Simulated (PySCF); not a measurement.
# C₃H₃MnN₃ (+3): ligand-field states

Wanted: ligand-field states for C₃H₃MnN₃ (+3).

Programs: PySCF 2.14.0, with routines of our own; each step states its level. All values are computed. Atoms count from 0.

### Step 1. The starting structure

10 atoms, charge 3, states of the metal's open shell are computed; geometry from: model geometry, bond lengths from ionic radii.

### Step 2. Ligand-field states: state-averaged CASSCF

What the job is given:

```
{"job": {"kind": "lf", "basis": {"metal": "x2c-TZVPall", "ligand": "x2c-SVPall"}, "nevpt": true}, "charge": 3, "metal": "Mn", "open_shell": "d4"}
Mn     0.000000     0.000000     0.000000
N      1.885000     0.000000     0.000000
C      3.035000     0.000000     0.000000
H      4.115000     0.000000     0.000000
N     -0.942500     1.632458     0.000000
C     -1.517500     2.628387     0.000000
H     -2.057500     3.563695     0.000000
N     -0.942500    -1.632458     0.000000
C     -1.517500    -2.628387     0.000000
H     -2.057500    -3.563695     0.000000
```

Method: state-averaged CASSCF of the metal d shell, SC-NEVPT2 on the averaged canonical orbitals, state-interaction spin-orbit coupling.

Run with:

```sh
$ OMP_NUM_THREADS=1 python lf_run.py task.json out
```

One launch serves the whole session: the jobs run in the order shown.

Standard output:

```text
basis functions 147, electrons 64, active (4e, 5o)
stage 1: DIIS on the effective Fock matrix, level shift 0.30
cycle   1  E = -1433.8452366428  dE = -1.434e+03  max|g| = 6.746e-01
cycle   2  E = -1434.1241197531  dE = -2.789e-01  max|g| = 6.549e-01
cycle   3  E = -1434.1931731900  dE = -6.905e-02  max|g| = 7.926e-01
cycle   4  E = -1434.3970614401  dE = -2.039e-01  max|g| = 2.219e-01
cycle   5  E = -1434.2737965394  dE =  1.233e-01  max|g| = 6.006e-01
cycle   6  E = -1433.1964122200  dE =  1.077e+00  max|g| = 1.421e+00
cycle   7  E = -1431.5586539151  dE =  1.638e+00  max|g| = 1.862e+00
cycle   8  E = -1429.7200442603  dE =  1.839e+00  max|g| = 1.965e+00
cycle   9  E = -1428.7152044673  dE =  1.005e+00  max|g| = 2.178e+00
cycle  10  E = -1428.1257014189  dE =  5.895e-01  max|g| = 2.383e+00
cycle  11  E = -1427.8344112375  dE =  2.913e-01  max|g| = 2.546e+00
cycle  12  E = -1427.8596427491  dE = -2.523e-02  max|g| = 2.609e+00
cycle  13  E = -1428.0987788057  dE = -2.391e-01  max|g| = 2.517e+00
cycle  14  E = -1428.2746517650  dE = -1.759e-01  max|g| = 2.427e+00
cycle  15  E = -1428.6364850343  dE = -3.618e-01  max|g| = 2.481e+00
stage 2: quasi-Newton rotations from the point of smallest gradient
cycle  17  E = -1434.4392160623  dE = -4.215e-02  max|g| = 3.818e-01
cycle  18  E = -1434.5090573225  dE = -6.984e-02  max|g| = 8.572e-02
cycle  19  E = -1434.5210826446  dE = -1.203e-02  max|g| = 4.696e-02
cycle  20  E = -1434.5226388297  dE = -1.556e-03  max|g| = 8.506e-03
cycle  21  E = -1434.5228157973  dE = -1.770e-04  max|g| = 3.466e-03
cycle  22  E = -1434.5228250213  dE = -9.224e-06  max|g| = 1.187e-03
cycle  23  E = -1434.5228275169  dE = -2.496e-06  max|g| = 1.217e-04
cycle  24  E = -1434.5228275764  dE = -5.947e-08  max|g| = 7.140e-05
cycle  25  E = -1434.5228275880  dE = -1.162e-08  max|g| = 1.725e-05
cycle  26  E = -1434.5228275892  dE = -1.125e-09  max|g| = 1.222e-05
cycle  27  E = -1434.5228275896  dE = -4.834e-10  max|g| = 4.021e-06
converged average energy = -1434.5228275896

 mult deg   label        CASSCF/cm-1   NEVPT2/cm-1
   5   2   5E'                 0.0           0.0
   5   1   5A1'            10116.5       11834.9
   5   2   5E''            11241.6       12807.2
   3   2   3E''            20847.1       18640.0
   3   1   3A2''           21914.9       20964.2
   3   1   3A2'            22591.3       21193.3
   3   1   3A1''           22226.2       21207.2
   3   2   3E'             22442.3       21379.2
   3   2   3E'             23536.2       22387.0
   3   2   3E''            27611.9       24398.3
   3   2   3E'             26973.2       24487.8
   3   1   3A2'            27053.5       24593.9
   1   1   1A1'            28092.5       25183.0
   3   1   3A2''           27913.0       25911.1
   3   1   3A1''           28249.8       26094.2
   3   1   3A1'            29175.2       26428.1
   3   2   3E''            28647.0       26919.0
   1   2   1E''            29644.5       27458.8
   1   1   1A1''           32230.0       29517.8
   1   1   1A2''           32254.1       29662.7
   1   1   1A1'            34728.2       30195.1
   3   2   3E'             31975.0       30261.9
   1   2   1E'             32234.5       30655.5
   1   2   1E'             34509.0       31972.4
   3   2   3E''            31511.7       32114.4
   3   2   3E'             33183.4       32534.1
   3   2   3E''            34239.9       33512.1
   1   2   1E'             37055.3       33529.2
   3   1   3A2'            34168.1       33768.8
   3   1   3A1''           36149.4       35545.5
   3   1   3A2''           36658.1       35798.4
   1   2   1E''            39052.3       35812.1
   3   1   3A1'            40110.8       37311.7
   1   1   1A2''           38918.4       37518.4
   1   1   1A1''           39196.8       37621.8
   3   2   3E''            42660.5       40084.1
   1   2   1E'             44669.4       40308.7
   1   2   1E''            45137.0       40407.1
   1   1   1A2'            41126.2       41333.2
   1   1   1A1'            41153.3       41345.4
   3   2   3E'             44328.9       41496.9
   1   1   1A2'            47177.6       41619.7
   1   2   1E''            41928.9       42039.7
   1   1   1A1'            44943.5       42117.9
   1   2   1E'             43070.3       42324.8
   1   1   1A1'            47486.8       42946.3
   3   1   3A2'            52329.7       45123.6
   1   2   1E''            50528.5       46974.7
   3   2   3E''            55899.7       49115.4
   1   1   1A1''           57110.1       52496.9
   1   2   1E'             56185.6       52567.2
   1   1   1A2''           57859.9       53046.5
   3   1   3A2'            64845.2       58372.7
   1   1   1A1'            66139.5       59240.8
   3   2   3E'             65676.8       60460.1
   1   2   1E''            68428.8       62036.5
   1   2   1E'             71432.1       65141.0
   3   2   3E''            71193.1       66000.0
   3   1   3A2''           70775.2       66076.8
   3   1   3A1''           71189.2       66310.9

spin-orbit levels / cm-1
      0.00  x1  5E' 1.00
      0.06  x1  5E' 1.00
    161.46  x2  5E' 1.00
    320.81  x2  5E' 1.00
    478.10  x1  5E' 1.00
    478.20  x1  5E' 1.00
    633.54  x2  5E' 1.00
  12020.18  x1  5A1' 0.89 5E'' 0.11
  12041.79  x2  5A1' 0.90 5E'' 0.10
  12114.44  x2  5A1' 0.97 5E'' 0.03
  12989.25  x2  5E'' 0.97
  13046.89  x1  5E'' 1.00
  13158.80  x1  5E'' 0.89 5A1' 0.11
  13195.18  x2  5E'' 0.93 5A1' 0.07
  13247.92  x2  5E'' 0.97 5A1' 0.03
  13294.17  x2  5E'' 1.00
  18707.63  x1  3E'' 0.98
  18795.17  x1  3E'' 1.00
  18966.02  x2  3E'' 0.99
  19128.86  x2  3E'' 0.99
  21147.89  x2  3A2'' 0.74 3A1'' 0.26
  21259.56  x1  3A2'' 0.99
  21406.01  x2  3E' 0.96 3A2' 0.03
  21501.70  x2  3A2' 0.96 3E' 0.03
  21504.94  x1  3A1'' 0.99
  21525.79  x1  3A2' 0.99
  21652.47  x2  3A1'' 0.73 3A2'' 0.26
  21701.36  x2  3E' 0.99
  21971.40  x1  3E' 0.98
  21974.75  x1  3E' 0.99
```

It took 11 s on 1 thread of Intel Xeon 6975P-C, shared host; peak memory 0.34 GiB.

Key values:

| quantity | value |
| --- | --- |
| spin-orbit constant ζ | 328 cm⁻¹ |

Powder susceptibility:

| T (K) | χT (cm³ K/mol) | μ(eff) |
| --- | --- | --- |
| 2 | 0.751 | 2.45 |
| 5 | 0.776 | 2.49 |
| 10 | 0.819 | 2.56 |
| 20 | 0.905 | 2.69 |
| 30 | 0.990 | 2.81 |
| 50 | 1.152 | 3.04 |
| 75 | 1.329 | 3.26 |
| 100 | 1.478 | 3.44 |
| 150 | 1.726 | 3.72 |
| 200 | 1.932 | 3.93 |
| 250 | 2.104 | 4.10 |
| 300 | 2.246 | 4.24 |

### Step 3. Ligand-field states: state-averaged CASSCF (pyramidal angle at 95°)

What the job is given:

```
{"job": {"kind": "lf", "basis": {"metal": "x2c-TZVPall", "ligand": "x2c-SVPall"}, "nevpt": true, "reuse": true}, "charge": 3, "metal": "Mn", "open_shell": "d4"}
Mn     0.000000     0.000000     0.000000
N      1.877827     0.000000    -0.164289
C      3.023451     0.000000    -0.264518
H      4.099341     0.000000    -0.358646
N     -0.938914     1.626246    -0.164289
C     -1.511725     2.618385    -0.264518
H     -2.049671     3.550134    -0.358646
N     -0.938914    -1.626246    -0.164289
C     -1.511725    -2.618385    -0.264518
H     -2.049671    -3.550134    -0.358646
```

With the program's defaults for keys left out, this is: state-averaged CASSCF of the metal d shell, SC-NEVPT2 on the averaged canonical orbitals, state-interaction spin-orbit coupling.

Standard output:

```text
basis functions 147, electrons 64, active (4e, 5o)
start from the orbitals of the previous structure
stage 1: DIIS on the effective Fock matrix, level shift 0.30
cycle   1  E = -1431.6847279857  dE = -1.432e+03  max|g| = 2.232e+00
cycle   2  E = -1434.1567842085  dE = -2.472e+00  max|g| = 6.312e-01
cycle   3  E = -1434.4115095652  dE = -2.547e-01  max|g| = 2.230e-01
cycle   4  E = -1434.4927270312  dE = -8.122e-02  max|g| = 1.702e-01
cycle   5  E = -1434.4259833013  dE =  6.674e-02  max|g| = 2.811e-01
cycle   6  E = -1434.3772212545  dE =  4.876e-02  max|g| = 3.214e-01
cycle   7  E = -1434.3409769205  dE =  3.624e-02  max|g| = 3.580e-01
cycle   8  E = -1434.1744296804  dE =  1.665e-01  max|g| = 5.486e-01
cycle   9  E = -1434.0374983840  dE =  1.369e-01  max|g| = 6.367e-01
cycle  10  E = -1433.8928386516  dE =  1.447e-01  max|g| = 7.282e-01
cycle  11  E = -1433.6862879843  dE =  2.066e-01  max|g| = 7.827e-01
cycle  12  E = -1433.3679410091  dE =  3.183e-01  max|g| = 8.243e-01
cycle  13  E = -1431.9810505551  dE =  1.387e+00  max|g| = 1.395e+00
cycle  14  E = -1430.0275192770  dE =  1.954e+00  max|g| = 2.350e+00
cycle  15  E = -1428.7881630972  dE =  1.239e+00  max|g| = 2.696e+00
stage 2: quasi-Newton rotations from the point of smallest gradient
cycle  17  E = -1434.5055118411  dE = -1.278e-02  max|g| = 1.703e-01
cycle  18  E = -1434.5218798147  dE = -1.637e-02  max|g| = 9.805e-03
cycle  19  E = -1434.5222114657  dE = -3.317e-04  max|g| = 3.574e-03
cycle  20  E = -1434.5222430658  dE = -3.160e-05  max|g| = 1.990e-03
cycle  21  E = -1434.5222497347  dE = -6.669e-06  max|g| = 6.001e-04
cycle  22  E = -1434.5222504386  dE = -7.039e-07  max|g| = 2.164e-04
cycle  23  E = -1434.5222505460  dE = -1.074e-07  max|g| = 7.664e-05
cycle  24  E = -1434.5222505631  dE = -1.712e-08  max|g| = 3.687e-05
cycle  25  E = -1434.5222505671  dE = -3.934e-09  max|g| = 1.571e-05
cycle  26  E = -1434.5222505679  dE = -8.329e-10  max|g| = 5.832e-06
converged average energy = -1434.5222505679

 mult deg   label        CASSCF/cm-1   NEVPT2/cm-1
   5   2   5E                  0.0           0.0
   5   1   5A1             10159.6       11893.4
   5   2   5E              11144.9       12732.1
   3   2   3E              20414.0       18120.2
   3   1   3A2             21734.6       20460.5
   3   1   3A1             22072.7       21132.5
   3   2   3E              22361.1       21281.8
   3   1   3A2             22903.6       21569.3
   3   2   3E              23762.2       22501.0
   3   1   3A2             26106.2       23622.0
   3   2   3E              26391.5       23909.2
   1   1   1A1             27532.7       24297.6
   3   2   3E              27985.6       25272.7
   3   1   3A1             27715.4       25624.2
   3   1   3A1             29258.1       26642.2
   3   2   3E              28631.0       26788.1
   1   2   1E              29332.1       26956.5
   3   1   3A2             29302.9       27345.0
   1   1   1A2             32183.3       29549.5
   1   1   1A1             32555.3       30175.9
   1   2   1E              32094.1       30461.3
   1   1   1A1             34902.8       30764.2
   3   2   3E              31414.7       31104.1
   3   2   3E              32325.0       31411.9
   1   2   1E              34587.4       32006.2
   3   2   3E              32993.2       32505.0
   3   1   3A2             34012.2       33675.6
   1   2   1E              37112.3       33682.4
   3   2   3E              34715.4       33904.9
   3   1   3A2             36115.8       35514.6
   3   1   3A1             36585.0       35695.2
   1   2   1E              38804.8       35819.7
   1   1   1A1             38874.0       37321.5
   1   1   1A2             38911.0       37323.0
   3   1   3A1             40142.5       37357.4
   3   2   3E              42424.8       39844.3
   1   2   1E              44821.1       40745.7
   1   2   1E              45436.6       41273.6
   1   2   1E              42664.1       41326.2
   3   2   3E              44345.2       41564.2
   1   1   1A1             41552.1       41583.3
   1   1   1A2             41473.5       41591.0
   1   1   1A2             47329.2       41841.8
   1   2   1E              41933.9       41842.5
   1   1   1A1             44813.8       41957.0
   1   1   1A1             47627.0       43259.8
   3   1   3A2             52421.8       45209.4
   1   2   1E              50627.4       46983.2
   3   2   3E              55936.7       49137.0
   1   1   1A2             56993.4       52391.5
   1   2   1E              56211.4       52649.1
   1   1   1A1             57693.9       52824.1
   3   1   3A2             64840.1       58393.5
   1   1   1A1             66034.9       59158.4
   3   2   3E              65377.9       60110.2
   1   2   1E              68209.6       61780.5
   1   2   1E              71633.7       65413.2
   3   2   3E              71036.2       65845.3
   3   1   3A1             70634.2       65938.0
   3   1   3A2             70992.6       66095.5

spin-orbit levels / cm-1
      0.00  x1  5E 1.00
      0.06  x1  5E 1.00
    158.30  x2  5E 1.00
    314.42  x2  5E 1.00
    468.38  x1  5E 1.00
    468.56  x1  5E 1.00
    620.51  x2  5E 1.00
  12057.85  x1  5A1 0.86 5E 0.14
  12081.25  x2  5A1 0.88 5E 0.12
  12162.07  x2  5A1 0.96 5E 0.04
  12916.98  x2  5E 0.97
  12968.52  x1  5E 1.00
  13095.09  x1  5E 0.86 5A1 0.14
  13123.85  x2  5E 0.91 5A1 0.09
  13168.27  x2  5E 0.96 5A1 0.04
  13207.22  x2  5E 1.00
  18232.27  x1  3E 0.98
  18318.15  x1  3E 1.00
  18438.39  x2  3E 1.00
  18550.25  x2  3E 0.99
  20719.53  x2  3A2 0.94 3A1 0.06
  20770.29  x1  3A2 1.00
  21347.85  x2  3E 0.99
  21427.20  x1  3A1 0.99
  21444.79  x2  3A1 0.85 3A2 0.09 3A2 0.06
  21596.54  x2  3E 1.00
  21838.41  x1  3E 1.00
  21839.62  x1  3E 1.00
  21841.50  x1  3A2 0.95 3E 0.04
  21906.61  x2  3A2 0.90 3A1 0.09
```

Wall time 8.4 s (1 thread of Intel Xeon 6975P-C, shared host); peak memory 0.34 GiB.

Key values:

| quantity | value |
| --- | --- |
| spin-orbit constant ζ | 329 cm⁻¹ |

Powder susceptibility:

| T (K) | χT (cm³ K/mol) | μ(eff) |
| --- | --- | --- |
| 2 | 0.768 | 2.48 |
| 20 | 0.925 | 2.72 |
| 100 | 1.505 | 3.47 |
| 300 | 2.267 | 4.26 |

### Step 4. Ligand-field states: state-averaged CASSCF (pyramidal angle at 100°)

What the job is given:

```
{"job": {"kind": "lf", "basis": {"metal": "x2c-TZVPall", "ligand": "x2c-SVPall"}, "nevpt": true, "reuse": true}, "charge": 3, "metal": "Mn", "open_shell": "d4"}
Mn     0.000000     0.000000     0.000000
N      1.856363     0.000000    -0.327327
C      2.988892     0.000000    -0.527022
H      4.052484     0.000000    -0.714562
N     -0.928181     1.607657    -0.327327
C     -1.494446     2.588456    -0.527022
H     -2.026242     3.509554    -0.714562
N     -0.928181    -1.607657    -0.327327
C     -1.494446    -2.588456    -0.527022
H     -2.026242    -3.509554    -0.714562
```

Level: state-averaged CASSCF of the metal d shell, SC-NEVPT2 on the averaged canonical orbitals, state-interaction spin-orbit coupling.

Standard output:

```text
basis functions 147, electrons 64, active (4e, 5o)
start from the orbitals of the previous structure
stage 1: DIIS on the effective Fock matrix, level shift 0.30
cycle   1  E = -1431.6896977286  dE = -1.432e+03  max|g| = 2.227e+00
cycle   2  E = -1434.1451070673  dE = -2.455e+00  max|g| = 6.446e-01
cycle   3  E = -1434.4259735087  dE = -2.809e-01  max|g| = 2.014e-01
cycle   4  E = -1434.5023306638  dE = -7.636e-02  max|g| = 8.035e-02
cycle   5  E = -1434.4849992926  dE =  1.733e-02  max|g| = 1.255e-01
cycle   6  E = -1434.4721289085  dE =  1.287e-02  max|g| = 1.679e-01
cycle   7  E = -1434.3996430916  dE =  7.249e-02  max|g| = 2.851e-01
cycle   8  E = -1433.9958332780  dE =  4.038e-01  max|g| = 8.310e-01
cycle   9  E = -1432.9904336763  dE =  1.005e+00  max|g| = 1.397e+00
cycle  10  E = -1430.5774310305  dE =  2.413e+00  max|g| = 1.952e+00
cycle  11  E = -1430.1534029707  dE =  4.240e-01  max|g| = 1.959e+00
cycle  12  E = -1429.3364107625  dE =  8.170e-01  max|g| = 2.457e+00
cycle  13  E = -1428.5613839223  dE =  7.750e-01  max|g| = 2.518e+00
cycle  14  E = -1427.9955623694  dE =  5.658e-01  max|g| = 2.435e+00
cycle  15  E = -1427.4769948632  dE =  5.186e-01  max|g| = 2.470e+00
stage 2: quasi-Newton rotations from the point of smallest gradient
cycle  17  E = -1434.5163016145  dE = -1.397e-02  max|g| = 7.673e-02
cycle  18  E = -1434.5201700797  dE = -3.868e-03  max|g| = 1.404e-02
cycle  19  E = -1434.5204165337  dE = -2.465e-04  max|g| = 2.530e-03
cycle  20  E = -1434.5204354000  dE = -1.887e-05  max|g| = 8.583e-04
cycle  21  E = -1434.5204370869  dE = -1.687e-06  max|g| = 3.768e-04
cycle  22  E = -1434.5204374189  dE = -3.320e-07  max|g| = 1.254e-04
cycle  23  E = -1434.5204374548  dE = -3.592e-08  max|g| = 3.210e-05
cycle  24  E = -1434.5204374578  dE = -2.969e-09  max|g| = 9.879e-06
converged average energy = -1434.5204374578

 mult deg   label        CASSCF/cm-1   NEVPT2/cm-1
   5   2   5E                  0.0           0.0
   5   1   5A1             10287.4       12068.1
   5   2   5E              10890.0       12535.9
   3   2   3E              19392.5       16818.7
   3   1   3A2             20787.8       19062.5
   3   2   3E              22166.8       21080.5
   3   1   3A1             22496.7       21577.0
   3   1   3A2             23155.4       21598.7
   3   2   3E              24158.4       22719.8
   1   1   1A1             26471.4       22782.6
   3   1   3A2             25174.5       22964.6
   3   2   3E              25483.6       23350.1
   3   1   3A1             27273.0       25064.7
   1   2   1E              28599.6       25840.8
   3   2   3E              28288.2       26123.4
   3   2   3E              28654.6       26721.2
   3   1   3A1             29413.8       27071.5
   3   1   3A2             30665.8       29128.3
   1   1   1A2             32082.5       29651.2
   1   2   1E              31658.8       29821.8
   1   1   1A1             32917.7       30454.6
   3   2   3E              31766.9       31074.0
   1   2   1E              34528.7       31616.6
   3   2   3E              32280.8       31767.7
   1   1   1A1             35178.7       32201.6
   3   2   3E              33214.6       32790.5
   3   1   3A2             33632.4       33376.0
   1   2   1E              37316.3       34317.8
   3   2   3E              35721.2       34909.9
   3   1   3A1             36418.1       35455.7
   3   1   3A2             36044.3       35493.4
   1   2   1E              38102.8       35690.2
   1   1   1A2             38186.5       36490.2
   1   1   1A1             38868.6       37018.9
   3   1   3A1             40225.7       37471.1
   3   2   3E              41821.3       39245.8
   1   2   1E              41711.5       40285.7
   1   2   1E              42377.6       41578.5
   1   1   1A1             44451.0       41581.9
   3   2   3E              44312.1       41654.6
   1   2   1E              45111.8       41687.4
   1   1   1A1             42645.0       42168.3
   1   2   1E              45962.6       42198.8
   1   1   1A2             47737.0       42410.4
   1   1   1A2             42402.9       42423.0
   1   1   1A1             48172.6       44330.4
   3   1   3A2             52723.6       45504.7
   1   2   1E              50933.2       47095.8
   3   2   3E              56107.6       49289.1
   1   1   1A2             56678.0       52120.7
   1   1   1A1             57240.1       52235.8
   1   2   1E              56263.4       52864.5
   3   1   3A2             64835.6       58450.3
   1   1   1A1             65777.1       58976.7
   3   2   3E              64556.9       59140.7
   1   2   1E              67679.7       61175.4
   3   2   3E              70578.7       65391.4
   3   1   3A2             70429.1       65474.2
   3   1   3A1             70231.9       65540.0
   1   2   1E              72168.9       66155.7

spin-orbit levels / cm-1
      0.00  x1  5E 1.00
      0.07  x1  5E 1.00
    148.56  x2  5E 1.00
    294.77  x2  5E 1.00
    438.19  x1  5E 1.00
    439.24  x1  5E 1.00
    580.47  x2  5E 1.00
  12151.36  x1  5A1 0.75 5E 0.25
  12180.39  x2  5A1 0.76 5E 0.24
  12295.27  x2  5A1 0.90 5E 0.10
  12729.50  x2  5E 0.96 5A1 0.04
  12762.20  x1  5E 1.00
  12951.06  x1  5E 0.75 5A1 0.25
  12956.02  x2  5E 0.80 5A1 0.20
  12965.58  x2  5E 0.90 5A1 0.10
  12973.56  x1  5E 1.00
  12973.57  x1  5E 1.00
  16992.90  x1  3E 0.98
  17073.02  x1  3E 1.00
  17116.36  x2  3E 1.00
  17157.40  x2  3E 1.00
  19332.91  x2  3A2 0.99
  19352.26  x1  3A2 1.00
  21208.44  x2  3E 0.99
  21373.24  x2  3E 0.99
  21519.19  x1  3E 0.98
  21524.93  x1  3E 0.99
  21735.21  x2  3A1 0.50 3A2 0.49
  21798.84  x1  3A2 0.91 1A1 0.04 3E 0.04
  21860.66  x1  3A1 0.99
```

Wall time 8.2 s (1 thread of Intel Xeon 6975P-C, shared host); peak memory 0.34 GiB.

From this job:

| quantity | value |
| --- | --- |
| spin-orbit constant ζ | 329 cm⁻¹ |

Powder susceptibility:

| T (K) | χT (cm³ K/mol) | μ(eff) |
| --- | --- | --- |
| 2 | 0.825 | 2.57 |
| 20 | 0.992 | 2.82 |
| 100 | 1.590 | 3.57 |
| 300 | 2.333 | 4.32 |

(Part 1 of 2 ends here.)
